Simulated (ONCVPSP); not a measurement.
**An ONCV potential for I, from input to tests**

Task: generate the file, and judge it by its errors in other configurations, its logarithmic derivatives, its ghosts and its cutoff.

Method: ONCVPSP 4.0.1.1 (patched build), PBE, scalar-relativistic.

## Step 1: Settings

Typed settings, in words:

* element: iodine (I, Z = 53)
* type: optimised norm-conserving Vanderbilt (ONCV)
* frozen core: [Kr]
* valence charge: 17
* reference configuration: 4d10 5s2 5p5
* partial waves: 5s: rc 1.70 bohr, ncon 3, nbas 7, qcut 3.1 1/bohr, 2 projectors, debl 1.4 Ha; 5p: rc 2.20 bohr, ncon 4, nbas 7, qcut 4.4 1/bohr, 2 projectors, debl 3 Ha; 4d: rc 1.40 bohr, ncon 4, nbas 9, qcut 10.6 1/bohr, 3 projectors, debl 0.4 Ha
* local potential: polynomial inside 0.90 bohr (lpopt 3, dvloc0 0 Ha)
* core correction: Teter function, fcfact 1.75, rcfact 1.35

The outer shells as boxes (Hund's rule for the drawing; the calculation is spin-unpolarised):

```
[Kr] core
4d [↑↓][↑↓][↑↓][↑↓][↑↓]
5s [↑↓]
5p [↑↓][↑↓][↑ ]
```

An earlier all-electron run gives the scale for the radii.

All-electron outer shells of the reference configuration (PBE, scalar-relativistic, ld1.x):

| shell | level (eV) | outermost node (bohr) | outermost maximum (bohr) |
| --- | --- | --- | --- |
| 4s | -180.60 | 0.37 | 0.68 |
| 4p | -127.57 | 0.37 | 0.72 |
| 4d | -50.28 | 0.35 | 0.78 |
| 5s | -17.41 | 0.88 | 1.70 |
| 5p | -7.09 | 0.96 | 2.02 |

## Step 2: The generation run

The input, I.dat:

```
# ATOM AND REFERENCE CONFIGURATION
# atsym  z   nc   nv     iexc    psfile
  I 53.00    8    3        4      upf
#
#   n    l    f
    1    0    2.00
    2    0    2.00
    2    1    6.00
    3    0    2.00
    3    1    6.00
    3    2   10.00
    4    0    2.00
    4    1    6.00
    4    2   10.00
    5    0    2.00
    5    1    5.00
#
# PSEUDOPOTENTIAL AND OPTIMIZATION
# lmax
    2
#
#   l,   rc,      ep,       ncon, nbas, qcut
    0    1.70    0.00    3    7    3.10
    1    2.20    0.00    4    7    4.40
    2    1.40    0.00    4    9   10.60
#
# LOCAL POTENTIAL
# lloc, lpopt,  rc(5),   dvloc0
    4    3    0.90    0.00
#
# VANDERBILT-KLEINMAN-BYLANDER PROJECTORs
# l, nproj, debl
    0    2    1.40
    1    2    3.00
    2    3    0.40
#
# MODEL CORE CHARGE
# icmod, fcfact, rcfact
    3    1.75    1.35
#
# LOG DERIVATIVE ANALYSIS
# epsh1, epsh2, depsh
   -3.00    5.00    0.02
#
# OUTPUT GRID
# rlmax, drl
    6.00    0.01
#
# TEST CONFIGURATIONS
# ncnf
    4
# nvcnf
#   n    l    f
    3
    4    2   10.00
    5    0    2.00
    5    1    4.00
#
    3
    4    2   10.00
    5    0    2.00
    5    1    3.00
#
    3
    4    2   10.00
    5    0    2.00
    5    1    2.00
#
    3
    4    2   10.00
    5    0    2.00
    5    1    1.00
#
```

Launch:

```
$ oncvpsp.x < I.dat > I.out
```

What the program wrote to I.out (without the consistency checks and plot data):

```text
ONCVPSP  (Optimized Norm-Conservinng Vanderbilt PSeudopotential)
scalar-relativistic version 4.0.1.1, modified

#   n    l    f        energy (Ha)
    1    0    2.00    -1.2121791E+03
    2    0    2.00    -1.8728461E+02
    2    1    6.00    -1.6808982E+02
    3    0    2.00    -3.7799889E+01
    3    1    6.00    -3.1580509E+01
    3    2   10.00    -2.2268858E+01
    4    0    2.00    -6.6367360E+00
    4    1    6.00    -4.6880850E+00
    4    2   10.00    -1.8477097E+00
    5    0    2.00    -6.3971309E-01
    5    1    5.00    -2.6040395E-01

Reference configufation results
  iterations    24
  all-electron total energy (Ha)   -7.11639687D+03

Begin loop to  construct optimized pseudo wave functions
and semi-local pseudopoentials for all angular momenta

   Wellstate for l =  0  n =  6
     eigenvalue =   0.7603
     asymptotic potential =   1.2603
     half-point radius =  3.4013

Calculating optimized projector #   1

 for l=   0

    Fraction of norm inside rc  0.378496
    Optimizing pswf for qcut=   3.11 a_B^-1,  ecut=   4.84 Ha
    Residual kinetic energy error=  1.75D-02 Ha

    Energy error per electron        Cutoff
         Ha          eV             Ha
         0.01000     0.27211        5.87
         0.00100     0.02721       39.43
         0.00010     0.00272       63.55

Calculating optimized projector #   2

 for l=   0

    Fraction of norm inside rc  0.159863
    Optimizing pswf for qcut=   3.11 a_B^-1,  ecut=   4.84 Ha
    Residual kinetic energy error=  3.28D-02 Ha

    Energy error per electron        Cutoff
         Ha          eV             Ha
         0.01000     0.27211        6.29
         0.00100     0.02721       27.29
         0.00010     0.00272       70.38

   Wellstate for l =  1  n =  7
     eigenvalue =   2.7396
     asymptotic potential =   3.2396
     half-point radius =  3.6679

Calculating optimized projector #   1

 for l=   1

    Fraction of norm inside rc  0.442105
    Optimizing pswf for qcut=   4.39 a_B^-1,  ecut=   9.65 Ha
    Residual kinetic energy error=  1.88D-04 Ha

    Energy error per electron        Cutoff
         Ha          eV             Ha
         0.01000     0.27211        4.43
         0.00100     0.02721        7.86
         0.00010     0.00272       12.85
         0.00001     0.00027       28.09

Calculating optimized projector #   2

 for l=   1

    Fraction of norm inside rc  0.149998
    Optimizing pswf for qcut=   4.39 a_B^-1,  ecut=   9.65 Ha
    Residual kinetic energy error=  2.83D-03 Ha

    Energy error per electron        Cutoff
         Ha          eV             Ha
         0.01000     0.27211        8.55
         0.00100     0.02721       11.40
         0.00010     0.00272       31.49
         0.00001     0.00027       38.00

WARNING wellstate: negative energy specified for n= 5 l=  2
WARNING scattering state with energy  0.25000000
WARNING will be used for the first projector

   Wellstate for l =  2  n =  5
     eigenvalue =   0.2500
     asymptotic potential =   0.7500
     half-point radius =  5.0789

   Wellstate for l =  2  n =  6
     eigenvalue =   0.6500
     asymptotic potential =   1.1500
     half-point radius =  6.3643

Calculating optimized projector #   1

 for l=   2

    Fraction of norm inside rc  0.899422
    Optimizing pswf for qcut=  10.59 a_B^-1,  ecut=  56.11 Ha
    Residual kinetic energy error=  6.31D-06 Ha

    Energy error per electron        Cutoff
         Ha          eV             Ha
         0.01000     0.27211       37.18
         0.00100     0.02721       44.37
         0.00010     0.00272       50.12
         0.00001     0.00027       54.83

Calculating optimized projector #   2

 for l=   2

    Fraction of norm inside rc  0.034038
    Optimizing pswf for qcut=  10.59 a_B^-1,  ecut=  56.11 Ha
    Residual kinetic energy error=  1.56D-06 Ha

    Energy error per electron        Cutoff
         Ha          eV             Ha
         0.01000     0.27211       28.82
         0.00100     0.02721       38.45
         0.00010     0.00272       46.07
         0.00001     0.00027       51.89

Calculating optimized projector #   3

 for l=   2

    Fraction of norm inside rc  0.027151
    Optimizing pswf for qcut=  10.59 a_B^-1,  ecut=  56.11 Ha
    Residual kinetic energy error=  1.58D-06 Ha

    Energy error per electron        Cutoff
         Ha          eV             Ha
         0.01000     0.27211       28.31
         0.00100     0.02721       38.16
         0.00010     0.00272       45.99
         0.00001     0.00027       51.94

Construct Vanderbilt / Kleinmman-Bylander projectors

B matrix Hermiticity error, ll=   0
   1   2    1.3504E-04

  Orthonormal projector coefficients  1.3852E+01  1.7211E+00

B matrix Hermiticity error, ll=   1
   1   2   -2.1135E-04

  Orthonormal projector coefficients  9.8468E+00  9.0453E-01

B matrix Hermiticity error, ll=   2
   1   2    2.4550E-04
   1   3   -2.5950E-04
   2   3    1.1154E-05

  Orthonormal projector coefficients -6.4958E+00  2.6657E+00 -1.3183E+00

Model core correction analysis
  based on d2Exc/dn_idn_j

d2excae - all-electron derivatives

   -2.607376D-02   -6.343777D-03   -3.166504D-03
   -6.343568D-03   -2.411258D-02   -1.946481D-02
   -3.166443D-03   -1.946472D-02   -2.014097D-02

d2excps - pseudofunction derivatives with no core correction

   -4.135349D-02   -8.007489D-03   -3.670771D-03
   -8.007302D-03   -2.445908D-02   -1.980369D-02
   -3.670759D-03   -1.980374D-02   -2.027934D-02

rms 2nd derivative error    5.162728E-03

rmatch, rhocmatch    0.7626   24.0199

Teter function model core charge with specified parameters

d2excps - pseudofunction derivatives with core correction

   -3.508723D-02   -7.727986D-03   -3.627236D-03
   -7.727799D-03   -2.440059D-02   -1.977716D-02
   -3.627227D-03   -1.977719D-02   -2.026592D-02

rms 2nd derivative error    3.087487E-03

Pseudoatom total energy -109.813947

Diagnostic tests using Vanderbilt-Kleinman-Bylander pseudopotentials
  1 or more projectors used as specified by nproj input data

   l    rcore       rmatch      e in        delta e   norm test  slope test

   0   1.7100433   1.7619639  -0.6397131   0.0001104   1.0000772   1.0021737
   0   1.7100433   1.7619639   0.7602869   0.0003668   1.0002432   1.0002432

   1   2.2116698   2.2788209  -0.2604040   0.0000008   1.0001839   1.0002175
   1   2.2116698   2.2788209   2.7395961   0.0000454   1.0001854   1.0001854

   2   1.4036982   1.4463175  -1.8477097  -0.0000269   1.0002323   1.0002470
   2   1.4036982   1.4463175   0.2500000  -0.0000130   1.0004237   1.0004237
   2   1.4036982   1.4463175   0.6500000  -0.0000007   1.0004215   1.0004215

 Testing for bound ghosts
   n   l    E NL Schr. Eq   E Basis Diag.   E Cutoff

       0                       -6.431556     63.82  WARNING - GHOST(-)
   1   0       -0.639603       -0.637281     63.82

       1                       -0.426855     45.23  WARNING - GHOST(-)
   2   1       -0.260403       -0.258381     45.23

   3   2       -1.847737       -1.847716    282.05

 Testing for highly-localized positive-energy ghosts
       l    <radius>/rc     E Basis Diag.   E Cutoff

Test configuration 0

   n   l     f        eae           eps        diff
   1   0  2.0000-1212.17912322
   2   0  2.0000 -187.28460533
   2   1  6.0000 -168.08982013
   3   0  2.0000  -37.79988861
   3   1  6.0000  -31.58050856
   3   2 10.0000  -22.26885795
   4   0  2.0000   -6.63673599
   4   1  6.0000   -4.68808496
   4   2 10.0000   -1.84770970   -1.84773657   -2.69D-05
   5   0  2.0000   -0.63971309   -0.63960266    1.10D-04
   5   1  5.0000   -0.26040395   -0.26040319    7.64D-07

    Total energies and differences
      AE_ref= -7.11639687D+03  AE_tst= -7.11639687D+03  dif=  0.00D+00
      PS_ref= -1.09813947D+02  PS_tst= -1.09813947D+02  dif= -4.69D-13
      PSP excitation error=  4.69D-13

Test configuration 1

   n   l     f        eae           eps        diff
   1   0  2.0000-1212.53510118
   2   0  2.0000 -187.63889398
   2   1  6.0000 -168.44431142
   3   0  2.0000  -38.15327342
   3   1  6.0000  -31.93391085
   3   2 10.0000  -22.62227744
   4   0  2.0000   -6.98832530
   4   1  6.0000   -5.03946913
   4   2 10.0000   -2.19812760   -2.19558278    2.54D-03
   5   0  2.0000   -0.96468162   -0.96469736   -1.57D-05
   5   1  4.0000   -0.56407253   -0.56429059   -2.18D-04

    Total energies and differences
      AE_ref= -7.11639687D+03  AE_tst= -7.11598780D+03  dif=  4.09D-01
      PS_ref= -1.09813947D+02  PS_tst= -1.09404649D+02  dif=  4.09D-01
      PSP excitation error= -2.30D-04

Test configuration 2

   n   l     f        eae           eps        diff
   1   0  2.0000-1212.94163381
   2   0  2.0000 -188.04228087
   2   1  6.0000 -168.84806038
   3   0  2.0000  -38.55495309
   3   1  6.0000  -32.33562081
   3   2 10.0000  -23.02402976
   4   0  2.0000   -7.38650069
   4   1  6.0000   -5.43720523
   4   2 10.0000   -2.59398567   -2.58768027    6.31D-03
   5   0  2.0000   -1.32312434   -1.32302796    9.64D-05
   5   1  3.0000   -0.89966770   -0.89991323   -2.46D-04

    Total energies and differences
      AE_ref= -7.11639687D+03  AE_tst= -7.11525846D+03  dif=  1.14D+00
      PS_ref= -1.09813947D+02  PS_tst= -1.08674847D+02  dif=  1.14D+00
      PSP excitation error= -6.86D-04

Test configuration 3

   n   l     f        eae           eps        diff
   1   0  2.0000-1213.39139915
   2   0  2.0000 -188.48727061
   2   1  6.0000 -169.29358926
   3   0  2.0000  -38.99731861
   3   1  6.0000  -32.77803069
   3   2 10.0000  -23.46651357
   4   0  2.0000   -7.82340321
   4   1  6.0000   -5.87338758
   4   2 10.0000   -3.02725608   -3.01619256    1.11D-02
   5   0  2.0000   -1.70752607   -1.70696113    5.65D-04
   5   1  2.0000   -1.26029889   -1.26021391    8.50D-05

    Total energies and differences
      AE_ref= -7.11639687D+03  AE_tst= -7.11418064D+03  dif=  2.22D+00
      PS_ref= -1.09813947D+02  PS_tst= -1.07596617D+02  dif=  2.22D+00
      PSP excitation error= -1.10D-03

Test configuration 4

   n   l     f        eae           eps        diff
   1   0  2.0000-1213.87993276
   2   0  2.0000 -188.96924872
   2   1  6.0000 -169.77629887
   3   0  2.0000  -39.47566482
   3   1  6.0000  -33.25643652
   3   2 10.0000  -23.94502922
   4   0  2.0000   -8.29412829
   4   1  6.0000   -6.34306188
   4   2 10.0000   -3.49286464   -3.47605372    1.68D-02
   5   0  2.0000   -2.11297459   -2.11137143    1.60D-03
   5   1  1.0000   -1.64135729   -1.64032973    1.03D-03

    Total energies and differences
      AE_ref= -7.11639687D+03  AE_tst= -7.11273177D+03  dif=  3.67D+00
      PS_ref= -1.09813947D+02  PS_tst= -1.06147827D+02  dif=  3.67D+00
      PSP excitation error= -1.01D-03
```

Run time: 3.7 s. Hardware: 1 thread of Intel Xeon 6975P-C, shared host.

The projector energies used in the d channel were -1.848, 0.250, 0.650 Ha; the program set a typed value aside.

All-electron and pseudo partial waves u(r) = r·R(r), from the program's wave files:

```csv
r (bohr),4d AE,4d PS
0.110,-0.4344,0.0152
0.220,-0.5803,0.1097
0.330,-0.1237,0.3151
0.440,0.4395,0.5978
0.550,0.8551,0.8801
0.660,1.0783,1.0843
0.770,1.1453,1.1698
0.880,1.1106,1.1439
0.990,1.0199,1.0447
1.100,0.9044,0.9153
1.210,0.7832,0.7854
1.320,0.6674,0.6673
1.430,0.5620,0.5619
1.540,0.4694,0.4693
1.650,0.3896,0.3895
1.760,0.3218,0.3218
1.870,0.2648,0.2648
1.980,0.2173,0.2172
2.090,0.1778,0.1777
2.200,0.1452,0.1451
2.310,0.1183,0.1183
2.420,0.0963,0.0963
2.530,0.0783,0.0783
2.640,0.0636,0.0636
2.750,0.0516,0.0516
2.860,0.0418,0.0418
```

Densities times 4π (e/bohr³); a dash where the program caps the true core:

```csv
r (bohr),pseudo valence,true core,model core
0.110,0.3261,–,40.54
0.330,9.274,–,30.28
0.550,25.88,55.29,16.59
0.770,23.59,23.26,6.401
0.990,11.91,7.48,1.591
1.210,5.255,1.937,0.2059
1.430,2.797,0.4581,0.00585
1.650,1.821,0.1046,0.0007085
1.870,1.279,0.0236,0.0003427
2.090,0.9073,0.005319,4.013e-06
2.310,0.6354,0.001201,3.54e-05
2.530,0.4388,0.0002723,9.13e-07
2.750,0.2997,6.206e-05,4.042e-06
```

## Step 3: The configuration tests of the same run

Energies count from the reference configuration 4d10 5s2 5p5; the error is all-electron less pseudo.

```csv
valence configuration,charge,ΔE all-electron (eV),error AE − PS (meV)
4d10 5s2 5p4,+1,11.131,-6.3
4d10 5s2 5p3,+2,30.978,-19
4d10 5s2 5p2,+3,60.307,-30
4d10 5s2 5p1,+4,99.733,-27
```

## Step 4: Logarithmic derivatives

Taken from the files of the generation run. The phase is arctan(r·R′/R) of the radial function R, unwrapped, with energies in Ha. A pole is an energy at which the radial function vanishes at the test radius. The pseudo phase is shifted by a multiple of π to meet the all-electron one at the reference energy. Levels narrower than the energy grid can be missing from the poles. 

| channel | radius (bohr) | reference (Ha) | poles AE | poles PS | window around the reference with phases within 0.05 rad (Ha) | largest difference near zero (rad) |
| --- | --- | --- | --- | --- | --- | --- |
| s | 1.73 | -0.64 | 2.39 | 2.37 | below 4.3 | 0.000 |
| p | 2.24 | -0.26 | 1.09 | -0.43, 1.09 | above -0.4 | 0.001 |
| d | 1.42 | -1.85 | -1.09 | -1.09 | the whole range | 0.000 |

Phases (rad) along the scan:

```csv
E (Ha),p AE,p PS,s AE,s PS
-2.98,1.311,4.451,1.113,1.110
-2.54,1.274,4.413,1.010,1.007
-2.10,1.216,4.355,0.836,0.834
-1.66,1.118,4.256,0.512,0.511
-1.22,0.907,4.044,-0.065,-0.065
-0.78,0.287,3.420,-0.680,-0.680
-0.34,-0.821,-0.820,-1.045,-1.045
0.10,-1.278,-1.278,-1.239,-1.239
0.54,-1.453,-1.453,-1.354,-1.354
0.98,-1.551,-1.551,-1.429,-1.429
1.42,-1.624,-1.624,-1.484,-1.485
1.86,-1.695,-1.696,-1.528,-1.528
2.30,-1.786,-1.786,-1.564,-1.565
2.74,-1.946,-1.946,-1.596,-1.599
3.18,-2.385,-2.386,-1.627,-1.633
3.62,-3.638,-3.646,-1.659,-1.672
4.06,-4.266,-4.272,-1.694,-1.722
4.50,-4.459,-4.464,-1.734,-1.805
4.94,-4.549,-4.554,-1.786,-2.016
```

## Step 5: Plane-wave cutoff and ghosts

Read off the output, the cutoffs (Ha) at which the residual kinetic energy of the hardest occupied pseudo-wave falls to 1 and 0.1 mHa per electron: 44 Ha and 64 Ha.

The program's own ghost test: GHOST(-) flagged for s at -175.0 eV, p at -11.6 eV; no localised positive-energy state flagged.

Cutoff (Ha) at which the first wave of each channel reaches a given error (Ha per electron):

```csv
error,s,p,d
1.0e-02,5.9,4.4,37.2
3.2e-03,18.5,6.4,40.8
1.0e-03,39.4,7.9,44.4
3.2e-04,46.3,9.2,47.3
1.0e-04,63.6,12.9,50.1
3.2e-05,87.7,24.2,52.4
```

## Step 6: What came out

```
                                                quantity                            value
  cutoffs for 1 and 0.1 mHa per electron, occupied waves                  44 Ha and 64 Ha
                                            bound ghosts  s at -175.01 eV, p at -11.62 eV
                                          GHOST(+) flags               none at low energy
                            largest test error (AE − PS)        -30 meV, for 4d10 5s2 5p2
largest phase difference near zero energy, channels read                        0.001 rad
 rms error of d²Exc/dn², without and with the model core                5.16 and 3.09 mHa
                 projector energies reset by the program       d: -1.848, 0.250, 0.650 Ha
```

**Reading.** It has a bound ghost (s, p), a state that the atom doesn't have, and that rules the file out. Close by lies the frozen 4s level (-180.6 eV). The worst unpolarised test, 4d10 5s2 5p2, is off by 30 meV on 60.3 eV; by total energies transferability rates as fair. That test lies far up in energy; among those under 40 eV, nearer to bonding, the largest error is 19 meV. By its cutoff, 44 Ha for the looser tolerance, it is hard. Near zero energy the phases of the channels with partial waves agree within 0.001 rad.
